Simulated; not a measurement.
# Al3SiMo: what a guessed cell relaxes into

The task: take a trial cell of Al3SiMo to zero force and stress.

Computed with an electronic-structure code (DFT PBE, scalar-relativistic, plane waves, PAW, unless a step's input says otherwise).

## (1) The system as given

It takes space group P3m1 (No. 156, trigonal). The conventional cell has a = 3.877 Å, b = 3.877 Å, c = 13.101 Å, α = 90.00°, β = 90.00°, γ = 120.00°. Al (site symmetry 3m) has 9 Al at 3.42 to 3.88 Å and 3 Mo at 3.69 Å in its first shell of neighbours. Al (site symmetry 3m) has 3 Si at 3.22 Å and 3 Al at 3.42 Å in its first shell of neighbours. Al (site symmetry 3m) is surrounded by 12 Al at 3.42 to 3.88 Å. Si (site symmetry 3m) is surrounded by 3 Al at 3.22 Å and 3 Mo at 3.49 Å. Around Mo (site symmetry 3m) lie 3 Si at 3.49 Å and 3 Al at 3.69 Å and 6 Mo at 3.88 Å.

Coordinates:

```cif
data_structure
_symmetry_space_group_name_H-M 'P 1'
_symmetry_Int_Tables_number 1
_cell_length_a 3.8770
_cell_length_b 3.8770
_cell_length_c 13.1013
_cell_angle_alpha 90.000
_cell_angle_beta 90.000
_cell_angle_gamma 120.000
_cell_volume 170.55
loop_
_atom_site_label
_atom_site_type_symbol
_atom_site_fract_x
_atom_site_fract_y
_atom_site_fract_z
_atom_site_occupancy
Al1 Al 0.00000 0.00000 0.00000 1
Al2 Al 0.00000 0.00000 0.60492 1
Al3 Al 0.33333 0.66667 0.80246 1
Si1 Si 0.66667 0.33333 0.42819 1
Mo1 Mo 0.33333 0.66667 0.22392 1
```

A structure generator made this guess: close-packed layers stacked ABCAB|A (P3m1, No. 156). Lengths come from tabulated atomic sizes and are only a guess.

## (2) Probe: one point on a coarse mesh

Input file input.yaml:

```yaml
crystal:
  lattice:
    - [3.87704837, 0.0, 0.0]
    - [-1.93852419, 3.35762238, 0.0]
    - [0.0, 0.0, 13.10128838]
  atoms:
    - { symbol: Al, position: [0.0, 0.0, 0.0] }
    - { symbol: Al, position: [0.0, 0.0, 0.60491803] }
    - { symbol: Al, position: [0.33333333, 0.66666667, 0.80245901] }
    - { symbol: Si, position: [0.66666667, 0.33333333, 0.42818849] }
    - { symbol: Mo, position: [0.33333333, 0.66666667, 0.22392465] }
basis:
  ecutwfc: 420
kpoints:
  mp_grid: { grid: [6, 6, 2] }
hamiltonian:
  xc: pbe
scf:
  occupations: { method: gaussian, width: 0.1 }
  lower_state_search: "off"
output:
  forces: true
  stress: true
  eigenvalues: true
```

On the command line:

```
$ dft run input.yaml --threads 1 --pin off --max-ram 2560MiB --backend cpu --events-out ev --progress --plain --runs-dir out
```

Output, cut to the lines that bear on the results:

```text
Warning: RAYON_NUM_THREADS=1 ignored (pool sized by the plan → 1); use --threads N
[...]
Pseudopotentials: kind: paw
Pseudopotential: Al, paw, valence charge 3, recommended cutoff 420 eV (normal), Al.paw
Pseudopotential: Si, paw, valence charge 4, recommended cutoff 420 eV (normal), Si.paw
Pseudopotential: Mo, paw, valence charge 14, recommended cutoff 420 eV (normal), Mo.paw
Functional definition: PBE
[...]
Crystal: 5 atoms, lattice volume = 170.548 Å³
Basis set: ecut = 420 eV, 3355 PW (Γ), exchange–correlation on 54×54×180 points (8 copies of the dense FFT grid, shifted against one another)
Bands: 19, of which v1, the nominal top of the filled ones, is band 14 counted from 1 (13 counted from 0)
Symmetry: 6 space group operations
[...]
Fermi energy:    3.183754 eV
[...]
--- Forces (eV/Å), atoms counted from 1 ---
  atom   1  Al     0.00000000    -0.00000000     0.69135793
  atom   2  Al    -0.00000000     0.00000000    -0.39550738
  atom   3  Al    -0.00000000     0.00000000     0.08426884
  atom   4  Si    -0.00000000     0.00000000    -0.92983798
  atom   5  Mo     0.00000000    -0.00000000     0.54970742
[...]
--- Stress (GPa, compression-positive) ---
      -13.793405      -0.000000      -0.000000
       -0.000000     -13.793405       0.000000
       -0.000000       0.000000     -15.244680
  P = ⅓ Tr σ = -14.2772 GPa (-142.772 kbar)
--- Band table (eV; the first three rows and the last of 14) ---
  k-point 0: bands = ["-57.9952", "-32.0069", "-31.9928", "-31.9928", "-4.7587", "-3.4115", "-2.2727", "-0.3666", "0.5349", "2.4106", "3.0084", "3.0084", "3.5322", "3.5322", "4.0687", "4.8765", "5.9120", "5.9120", "7.5355"]
[...]
```

Wall time 8.2 s (1 thread of Arm Neoverse N1, shared host); peak memory 0.34 GiB.

The probe gives pressure -14.3 GPa, largest force 0.93 eV/Å, gap on this mesh none (metal). A cheap, loose relaxation comes first.

## (3) Coarse relaxation

input.yaml: that of step 2 with these lines changed.

```diff
@@ -24 +24,6 @@
   eigenvalues: true
+relax:
+  adjacent_minimum: "off"
+  f_tol: 0.04
+  max_steps: 70
+  cell: { stress_tol: 0.4 }
```

On the command line:

```
$ dft run input.yaml --threads 1 --pin off --max-ram 2560MiB --backend cpu --events-out ev --progress --plain --runs-dir out
```

Output:

```text
Warning: RAYON_NUM_THREADS=1 ignored (pool sized by the plan → 1); use --threads N
Engine: dft, aarch64-unknown-linux-gnu
Pseudopotentials: kind: paw
Pseudopotential: Al, paw, valence charge 3, recommended cutoff 420 eV (normal), Al.paw
Pseudopotential: Si, paw, valence charge 4, recommended cutoff 420 eV (normal), Si.paw
Pseudopotential: Mo, paw, valence charge 14, recommended cutoff 420 eV (normal), Mo.paw
Functional definition: PBE
  parameter kappa = 0.804
  parameter beta = 0.06672455060314922
  exchange = pbe_x(kappa = kappa, mu = beta*pi^2/3)
  correlation = pbe_c(beta = beta)
Crystal: 5 atoms, lattice volume = 170.548 Å³
Basis set: ecut = 420 eV, 3355 PW (Γ), exchange–correlation on 54×54×180 points (8 copies of the dense FFT grid, shifted against one another)
Bands: 19, of which v1, the nominal top of the filled ones, is band 14 counted from 1 (13 counted from 0)
Symmetry: 6 space group operations
Space group: P3m1 (ITA 156), of the structure as read, at distance tolerance 5.5e-5 Å
k-points: 14 of 72 (time reversal used)
Non-local potential: Al, projectors of the file, l = 0: 2, l = 1: 2, l = 2: 1
Non-local potential: Si, projectors of the file, l = 0: 2, l = 1: 2, l = 2: 2
Non-local potential: Mo, projectors of the file, l = 0: 3, l = 1: 2, l = 2: 2, l = 3: 1
PAW form: soft (Blöchl's): semilocal exchange-correlation on the pseudo side does not see the compensation charge
PAW one-centre angular grid: Al, 110 points (default); XC on 64 Gauss nodes
PAW one-centre angular grid: Si, 110 points (default); XC on 64 Gauss nodes
PAW one-centre angular grid: Mo, 590 points (default); XC on 64 Gauss nodes
Initial density: superposition of atomic densities (neutral atoms: chi_scale 0, normalization atom), corrected by the library's trained network
Initial wavefunctions: pseudopotential atomic-orbital guess
Functional: x = pbe(κ = 0.804, μ = 0.2195149727645171), c = pbe(β = 0.06672455060314922)
SCF iter   1: F=—  HF=-7194.553572 eV  |F-HF|=—  |Δ(HF+E_count)|=         —  Δρ=8.32e-3  dr2=1.03e0  ethr=1.77e-3  ⟨swp⟩=6.4  Hψ=1362  notcnv=0
preconditioner: auto → Kerker (q_TF=auto, 2.007 Å⁻¹)  [metal: Δε(μ)=0.025 eV  Ē_g=3.401 eV  σ=0.100 eV  W_gap=0.14  n_scr=26 (ndim 8)  ℏωp=12.4 eV  f_vac=0.000  D(μ)=12.04/eV (n_scr^D=134)]
SCF iter   2: F=—  HF=-7194.531446 eV  |F-HF|=—  |Δ(HF+E_count)|=   2.21e-2  Δρ=3.36e-3  dr2=1.64e-1  ethr=1.77e-3  ⟨swp⟩=1.0  Hψ=378  notcnv=0
SCF iter   3: F=—  HF=-7194.527417 eV  |F-HF|=—  |Δ(HF+E_count)|=   4.03e-3  Δρ=7.67e-4  dr2=2.35e-3  ethr=6.08e-4  ⟨swp⟩=1.0  Hψ=263  notcnv=0
SCF iter   4: F=—  HF=-7194.527436 eV  |F-HF|=—  |Δ(HF+E_count)|=   1.93e-5  Δρ=3.97e-4  dr2=2.32e-4  ethr=8.71e-6  ⟨swp⟩=1.1  Hψ=264  notcnv=0
SCF iter   5: F=—  HF=-7194.527406 eV  |F-HF|=—  |Δ(HF+E_count)|=   3.02e-5  Δρ=9.62e-5  dr2=2.85e-5  ethr=8.58e-7  ⟨swp⟩=2.0  Hψ=378  notcnv=0
SCF iter   6: F=—  HF=-7194.527408 eV  |F-HF|=—  |Δ(HF+E_count)|=   2.71e-6  Δρ=2.04e-5  dr2=9.44e-7  ethr=1.06e-7  ⟨swp⟩=1.6  Hψ=348  notcnv=0
SCF iter   7: F=—  HF=-7194.527409 eV  |F-HF|=—  |Δ(HF+E_count)|=   2.80e-7  Δρ=6.32e-6  dr2=2.69e-7  ethr=3.70e-10  ⟨swp⟩=6.6  Hψ=1225  notcnv=0
SCF iter   8: F=-7194.527409 eV  HF=-7194.527409 eV  |F-HF|=7.22e-9  |Δ(HF+E_count)|=   1.79e-8  Δρ=1.11e-6  dr2=1.11e-8  ethr=3.70e-10  ⟨swp⟩=4.4  Hψ=845  notcnv=0
SCF 1 converged in 8 iterations: F = -7194.527409 eV  dr2 = 1.11e-8
relax step   1: F+E_penalty+E_count = -7194.52740871 eV  Δ(F+E_penalty+E_count) = +0.000e0 eV  max|allowed force component| = 9.298e-1 eV/Å  Δτ_max = 0.0000 Å  P = -14.277 GPa  Ω = 170.548 Å³  (8 SCF iters, dr2 threshold 1.00e-7 eV, accepted)
Crystal: 5 atoms, lattice volume = 148.150 Å³
Basis set: ecut = 420 eV, 2921 PW (Γ), exchange–correlation on 54×54×180 points (8 copies of the dense FFT grid, shifted against one another)
Initial density: handed on by an earlier stage of this run
Initial wavefunctions: those handed on with the density
SCF iter   1: F=—  HF=-7197.128604 eV  |F-HF|=—  |Δ(HF+E_count)|=         —  Δρ=2.53e-2  dr2=6.95e0  ethr=3.10e-3  ⟨swp⟩=5.8  Hψ=1332  notcnv=0
preconditioner: auto → Kerker (q_TF=auto, 2.054 Å⁻¹)  [metal: Δε(μ)=0.029 eV  Ē_g=3.875 eV  σ=0.100 eV  W_gap=0.16  n_scr=26 (ndim 8)  ℏωp=13.3 eV  f_vac=0.000  D(μ)=8.82/eV (n_scr^D=78)]
SCF iter   2: F=—  HF=-7196.956702 eV  |F-HF|=—  |Δ(HF+E_count)|=   1.72e-1  Δρ=9.81e-3  dr2=9.51e-1  ethr=3.10e-3  ⟨swp⟩=1.0  Hψ=378  notcnv=0
SCF iter   3: F=—  HF=-7196.929510 eV  |F-HF|=—  |Δ(HF+E_count)|=   2.72e-2  Δρ=2.02e-3  dr2=1.50e-2  ethr=3.10e-3  ⟨swp⟩=1.0  Hψ=263  notcnv=0
SCF iter   4: F=—  HF=-7196.929886 eV  |F-HF|=—  |Δ(HF+E_count)|=   3.75e-4  Δρ=7.90e-4  dr2=1.83e-3  ethr=5.55e-5  ⟨swp⟩=1.1  Hψ=265  notcnv=0  defer=1
SCF iter   5: F=—  HF=-7196.929824 eV  |F-HF|=—  |Δ(HF+E_count)|=   6.12e-5  Δρ=1.91e-4  dr2=5.90e-5  ethr=6.79e-6  ⟨swp⟩=2.1  Hψ=353  notcnv=0  defer=1
SCF iter   6: F=—  HF=-7196.929848 eV  |F-HF|=—  |Δ(HF+E_count)|=   2.38e-5  Δρ=5.77e-5  dr2=2.47e-5  ethr=2.18e-7  ⟨swp⟩=2.3  Hψ=449  notcnv=0  defer=2
SCF iter   7: F=—  HF=-7196.929846 eV  |F-HF|=—  |Δ(HF+E_count)|=   1.89e-6  Δρ=1.59e-5  dr2=2.10e-6  ethr=9.17e-8  ⟨swp⟩=1.4  Hψ=297  notcnv=0  defer=2
SCF iter   8: F=-7196.929846 eV  HF=-7196.929846 eV  |F-HF|=6.33e-8  |Δ(HF+E_count)|=   7.25e-8  Δρ=4.11e-6  dr2=8.58e-8  ethr=1.85e-9  ⟨swp⟩=6.8  Hψ=1200  notcnv=0
SCF 2 converged in 8 iterations: F = -7196.929846 eV  dr2 = 8.58e-8
relax step   2: F+E_penalty+E_count = -7196.92984615 eV  Δ(F+E_penalty+E_count) = -2.402e0 eV  max|allowed force component| = 1.380e0 eV/Å  Δτ_max = 0.0932 Å  P = -16.852 GPa  Ω = 148.150 Å³  energy of the carried Pulay correction = +2.210e-3 eV  (8 SCF iters, dr2 threshold 5.00e-7 eV, accepted)
Crystal: 5 atoms, lattice volume = 128.645 Å³
Basis set: ecut = 420 eV, 2493 PW (Γ), exchange–correlation on 54×54×180 points (8 copies of the dense FFT grid, shifted against one another)
SCF iter   1: F=—  HF=-7199.514066 eV  |F-HF|=—  |Δ(HF+E_count)|=         —  Δρ=1.96e-2  dr2=2.97e0  ethr=3.10e-3  ⟨swp⟩=6.4  Hψ=1410  notcnv=0
preconditioner: auto → Kerker (q_TF=auto, 2.103 Å⁻¹)  [metal: Δε(μ)=0.071 eV  Ē_g=4.326 eV  σ=0.100 eV  W_gap=0.37  n_scr=12 (ndim 8)  ℏωp=14.3 eV  f_vac=0.000  D(μ)=7.53/eV (n_scr^D=66)]
SCF iter   2: F=—  HF=-7199.418465 eV  |F-HF|=—  |Δ(HF+E_count)|=   9.56e-2  Δρ=8.18e-3  dr2=4.17e-1  ethr=3.10e-3  ⟨swp⟩=1.0  Hψ=378  notcnv=0
SCF iter   3: F=—  HF=-7199.400643 eV  |F-HF|=—  |Δ(HF+E_count)|=   1.78e-2  Δρ=1.60e-3  dr2=7.00e-3  ethr=1.54e-3  ⟨swp⟩=1.0  Hψ=259  notcnv=0
SCF iter   4: F=—  HF=-7199.400567 eV  |F-HF|=—  |Δ(HF+E_count)|=   7.66e-5  Δρ=4.65e-4  dr2=3.51e-4  ethr=2.59e-5  ⟨swp⟩=1.9  Hψ=352  notcnv=0
SCF iter   5: F=—  HF=-7199.400511 eV  |F-HF|=—  |Δ(HF+E_count)|=   5.62e-5  Δρ=1.36e-4  dr2=3.23e-5  ethr=1.30e-6  ⟨swp⟩=2.3  Hψ=451  notcnv=0  defer=3
SCF iter   6: F=—  HF=-7199.400507 eV  |F-HF|=—  |Δ(HF+E_count)|=   3.74e-6  Δρ=3.39e-5  dr2=3.14e-6  ethr=1.20e-7  ⟨swp⟩=1.9  Hψ=379  notcnv=0  defer=3
SCF iter   7: F=-7199.400507 eV  HF=-7199.400507 eV  |F-HF|=3.99e-8  |Δ(HF+E_count)|=   1.41e-7  Δρ=8.09e-6  dr2=1.47e-7  ethr=1.85e-9  ⟨swp⟩=7.4  Hψ=1293  notcnv=0
SCF 3 converged in 7 iterations: F = -7199.400507 eV  dr2 = 1.47e-7
relax step   3: F+E_penalty+E_count = -7199.40050662 eV  Δ(F+E_penalty+E_count) = -2.471e0 eV  max|allowed force component| = 1.744e0 eV/Å  Δτ_max = 0.1031 Å  P = -18.523 GPa  Ω = 128.645 Å³  energy of the carried Pulay correction = +4.405e-3 eV  (7 SCF iters, dr2 threshold 5.00e-7 eV, accepted)
[... 14 lines left out ...]
relax step   4: F+E_penalty+E_count = -7201.75525661 eV  Δ(F+E_penalty+E_count) = -2.355e0 eV  max|allowed force component| = 1.430e0 eV/Å  Δτ_max = 0.1230 Å  P = -17.597 GPa  Ω = 111.355 Å³  energy of the carried Pulay correction = +6.605e-3 eV  (9 SCF iters, dr2 threshold 5.00e-7 eV, accepted)
[... 13 lines left out ...]
relax step   5: F+E_penalty+E_count = -7203.45812555 eV  Δ(F+E_penalty+E_count) = -1.703e0 eV  max|allowed force component| = 9.516e-1 eV/Å  Δτ_max = 0.1096 Å  P = -10.603 GPa  Ω = 94.886 Å³  energy of the carried Pulay correction = +8.963e-3 eV  (8 SCF iters, dr2 threshold 5.00e-7 eV, accepted)
[... 13 lines left out ...]
relax step   6: F+E_penalty+E_count = -7204.05371366 eV  Δ(F+E_penalty+E_count) = -5.956e-1 eV  max|allowed force component| = 7.335e-1 eV/Å  Δτ_max = 0.1744 Å  P = +0.357 GPa  Ω = 81.639 Å³  energy of the carried Pulay correction = +1.107e-2 eV  (8 SCF iters, dr2 threshold 5.00e-7 eV, accepted)
[... 12 lines left out ...]
relax step   7: F+E_penalty+E_count = -7204.07341415 eV  Δ(F+E_penalty+E_count) = -1.970e-2 eV  max|allowed force component| = 7.018e-1 eV/Å  Δτ_max = 0.1345 Å  P = +1.003 GPa  Ω = 80.090 Å³  energy of the carried Pulay correction = +1.133e-2 eV  (8 SCF iters, dr2 threshold 5.00e-7 eV, accepted)
[... 12 lines left out ...]
relax step   8: F+E_penalty+E_count = -7204.10862183 eV  Δ(F+E_penalty+E_count) = -3.521e-2 eV  max|allowed force component| = 7.270e-2 eV/Å  Δτ_max = 0.0724 Å  P = -0.218 GPa  Ω = 81.366 Å³  energy of the carried Pulay correction = +1.112e-2 eV  (7 SCF iters, dr2 threshold 5.00e-7 eV, accepted)
[... 10 lines left out ...]
relax step   9: F+E_penalty+E_count = -7204.10910606 eV  Δ(F+E_penalty+E_count) = -4.842e-4 eV  max|allowed force component| = 2.448e-2 eV/Å  Δτ_max = 0.0102 Å  P = +0.159 GPa  Ω = 81.182 Å³  energy of the carried Pulay correction = +1.115e-2 eV  (6 SCF iters, dr2 threshold 3.30e-7 eV, accepted)
Basis set: ecut = 420 eV, 1523 PW (Γ), exchange–correlation on 48×48×144 points (8 copies of the dense FFT grid, shifted against one another)
Initial wavefunctions: pseudopotential atomic-orbital guess (no wavefunctions were taken with the density)
iter 1 solved again at ethr=8.83e-7 eV; its pass at ethr=3.10e-3 eV (dr2=2.38e-4 eV) is discarded
SCF iter   1: F=—  HF=-7204.106509 eV  |F-HF|=—  |Δ(HF+E_count)|=         —  Δρ=2.45e-4  dr2=5.63e-6  ethr=8.83e-7  ⟨swp⟩=2.8  Hψ=2122  notcnv=0
preconditioner: auto → none  [insulator: Δε(μ)=0.191 eV  Ē_g=6.248 eV  σ=0.100 eV  W_gap=0.75  n_scr=6 (ndim 8)  ℏωp=18.0 eV  f_vac=0.000  D(μ)=1.91/eV (n_scr^D=6)  ε∞_Penn≈9.3]
SCF iter   2: F=—  HF=-7204.106501 eV  |F-HF|=—  |Δ(HF+E_count)|=   8.11e-6  Δρ=1.20e-4  dr2=1.32e-6  ethr=2.08e-8  ⟨swp⟩=2.7  Hψ=439  notcnv=0
SCF iter   3: F=—  HF=-7204.106502 eV  |F-HF|=—  |Δ(HF+E_count)|=   6.98e-7  Δρ=1.65e-5  dr2=1.42e-6  ethr=4.89e-9  ⟨swp⟩=2.0  Hψ=455  notcnv=0
SCF iter   4: F=—  HF=-7204.106502 eV  |F-HF|=—  |Δ(HF+E_count)|=   1.02e-7  Δρ=7.65e-6  dr2=5.14e-8  ethr=4.89e-9  ⟨swp⟩=1.6  Hψ=295  notcnv=0
SCF iter   5: F=—  HF=-7204.106502 eV  |F-HF|=—  |Δ(HF+E_count)|=   1.36e-8  Δρ=2.86e-6  dr2=3.86e-8  ethr=1.91e-10  ⟨swp⟩=1.9  Hψ=299  notcnv=0
SCF iter   6: F=—  HF=-7204.106502 eV  |F-HF|=—  |Δ(HF+E_count)|=   1.51e-9  Δρ=1.29e-6  dr2=4.37e-9  ethr=1.43e-10  ⟨swp⟩=1.3  Hψ=271  notcnv=0
SCF iter   7: F=-7204.106502 eV  HF=-7204.106502 eV  |F-HF|=2.48e-10  |Δ(HF+E_count)|=  5.46e-12  Δρ=2.61e-7  dr2=2.80e-10  ethr=1.19e-11  ⟨swp⟩=3.4  Hψ=740  notcnv=0
SCF 10 converged in 7 iterations: F = -7204.106502 eV  dr2 = 2.80e-10
relax step  10: F+E_penalty+E_count = -7204.10650185 eV  Δ(F+E_penalty+E_count) = +2.604e-3 eV  max|allowed force component| = 2.439e-2 eV/Å  Δτ_max = 0.0000 Å  P = +0.139 GPa  Ω = 81.182 Å³  stress off target by 1.46e-1 GPa  SCF on the basis re-selected at this cell (its energy is not comparable with the rows above)  (7 SCF iters)
basis re-selected at this cell: Δ(F+E_penalty+E_count) = +2.604e-3 eV, ΔP = -0.019 GPa vs the last step (what re-selecting the basis moved, of the pressure what is left beyond the Pulay correction that the steps carried, after the strain that the cell walked since its last selection, with what the two solves' SCF thresholds leave and, on support functions, any second-order correction that the steps lacked; it is no measure of the basis error at this ecutwfc). The dense FFT grid was sized anew with the basis: this SCF ran on 24×24×72 points, the steps before it on 27×27×90, so part of this shift can come from that change (see relax.cell in the input reference). This SCF's stress stands 1.46e-1 GPa from its target on what of the cell is left free (relax.cell.stress_tol is 4.00e-1 GPa) and its largest allowed force component is 2.44e-2 eV/Å (relax.f_tol is 4.00e-2 eV/Å): within both
SCF converged after 7 iterations
Free energy (F): -7204.106502 eV
Harris-Foulkes:  -7204.106502 eV  (|F-HF|=2.48e-10)
Internal energy: -7204.096946 eV  (E = F + TS)
E sigma→0 (E₀):  -7204.101724 eV
Entropy (-TS):   -0.009556 eV (-1.911 meV/atom)
Fermi energy:    10.640445 eV
--- Per-component energies (eV) ---
  E_band       = -115.591146
  E_kinetic    = 552.236680
  E_local      = -2998.625256  (includes V_loc(G=0)·N_el)
  E_nonlocal   = 200.362476
  E_hartree    = 1325.980176
  E_xc         = -358.807702
  E_vxc        = -363.887263  (∫ρ·V_xc dr)
  E_paw        = -5116.134994  (= ΣΔE_a)
  E_vpaw       = -157.638181  (= ΣTr[D̂ρ^β])
  E_aug_tail   = 0.000045  (compensation charges beyond the density's cutoff)
  E_ewald      = -809.108371
  E_smearing   = -0.009556  (= −TS)
  E_closure    = 0.000000  (closes the sum)
  Σ components = -7204.106502   (vs F -7204.106502, Δ=0.00e0)
--- Forces (eV/Å), atoms counted from 1 ---
  atom   1  Al    -0.00000000     0.00000000    -0.02438543
  atom   2  Al    -0.00000000    -0.00000000    -0.00041707
  atom   3  Al    -0.00000000     0.00000000     0.00114311
  atom   4  Si     0.00000000     0.00000000     0.01587876
  atom   5  Mo     0.00000000    -0.00000000     0.00778970
  max |Σ_I F_I| component: 9.07e-6 eV/Å
--- Stress (GPa, compression-positive) ---
        0.145653       0.000000      -0.000000
        0.000000       0.145653      -0.000000
       -0.000000      -0.000000       0.126954
  P = ⅓ Tr σ = 0.1394 GPa (1.394 kbar)
--- Band table (eV; the first three rows and the last of 14) ---
  k-point 0: bands = ["-49.6598", "-23.8607", "-23.4689", "-23.4689", "-1.0294", "0.6192", "1.7590", "5.0928", "5.4759", "8.4671", "9.9812", "9.9812", "11.5088", "11.7245", "11.7245", "14.8912", "17.5779", "17.5779", "19.0232"]
  k-point 1: bands = ["-49.6598", "-23.8607", "-23.4689", "-23.4689", "-0.9858", "0.3332", "2.5546", "3.5602", "7.1153", "7.9024", "9.9812", "9.9812", "11.1121", "11.7245", "11.7245", "15.4555", "17.5746", "17.5746", "19.0217"]
  k-point 2: bands = ["-49.6403", "-23.8341", "-23.6281", "-23.5058", "-0.4405", "1.1942", "2.3948", "5.4758", "6.1357", "8.8289", "9.1727", "10.4146", "10.5602", "11.4315", "12.6536", "14.2926", "15.1315", "15.4234", "16.2541"]
  k-point 13: bands = ["-49.5716", "-23.9070", "-23.8983", "-23.7394", "4.2995", "5.8294", "6.5129", "7.1386", "7.2007", "7.3274", "7.6654", "7.7192", "9.0481", "9.3141", "9.5236", "10.7780", "11.3855", "11.7334", "12.9955"]
--- Relaxed structure (9 steps of the walk, 9 accepted, 1 SCFs on fresh bases) ---
  F+E_penalty+E_count = -7204.10650185 eV   max|allowed force component| = 2.439e-2 eV/Å   (the final SCF, on the basis selected at the relaxed cell)
  cell:  # Å, volume = 81.1824 Å³
    - [2.9943246378391097, 2.2294978106055245e-9, -5.338684076089503e-17]
    - [-1.4971623208503566, 2.59316120243156, 1.0677368152179003e-16]
    - [-1.8040435162800259e-16, 3.1246950238892347e-16, 10.45523065174223]
  atoms:
    - { symbol: Al, position: [-3.7007434119706026e-17, 1.1143358556907133e-17, 0.03056394153917358] }
    - { symbol: Al, position: [-3.700743411970601e-17, 1.9709651195257754e-17, 0.595933425906393] }
    - { symbol: Al, position: [0.33333333333333337, 0.6666666666666667, 0.812431292623488] }
    - { symbol: Si, position: [0.6666666666666665, 0.3333333333333333, 0.39567265100352356] }
    - { symbol: Mo, position: [0.3333333333333333, 0.6666666666666667, 0.22488886892742196] }
```

It took 90 s on 1 thread of Arm Neoverse N1, shared host; peak memory 0.42 GiB.

Step by step:

| step | E - E(step 1) (eV/cell) | largest force component (eV/Å) | pressure (GPa) | volume (Å³) |
| --- | --- | --- | --- | --- |
| 1 | 0.0000 | 0.9298 | -14.28 | 170.55 |
| 2 | -2.4024 | 1.3798 | -16.85 | 148.15 |
| 3 | -4.8731 | 1.7437 | -18.52 | 128.64 |
| 4 | -7.2278 | 1.4303 | -17.60 | 111.36 |
| 5 | -8.9307 | 0.9516 | -10.60 | 94.89 |
| 6 | -9.5263 | 0.7335 | 0.36 | 81.64 |
| 7 | -9.5460 | 0.7018 | 1.00 | 80.09 |
| 8 | -9.5812 | 0.0727 | -0.22 | 81.37 |
| 9 | -9.5817 | 0.0245 | 0.16 | 81.18 |
| 10 | -9.5791 | 0.0244 | 0.14 | 81.18 |

Step 1 is the start. Step 10 repeats the geometry before it on a plane-wave basis chosen anew for that cell, so its energy need not be comparable with the rows above.

|  | before | after | change |
| --- | --- | --- | --- |
| a (Å) | 3.877 | 2.994 | -22.8 % |
| b (Å) | 3.877 | 2.994 | -22.8 % |
| c (Å) | 13.101 | 10.455 | -20.2 % |
| volume (Å³/atom) | 34.11 | 16.24 | -52.4 % |
| shortest distance (Å) | 3.220 | 2.485 | -22.8 % |
| space group (0.01 Å) | P3m1 | P3m1 | same |

The run keeps the 6 symmetry operations of the start, so it could not have lowered the symmetry.

(Continued in part 2 of 3.)
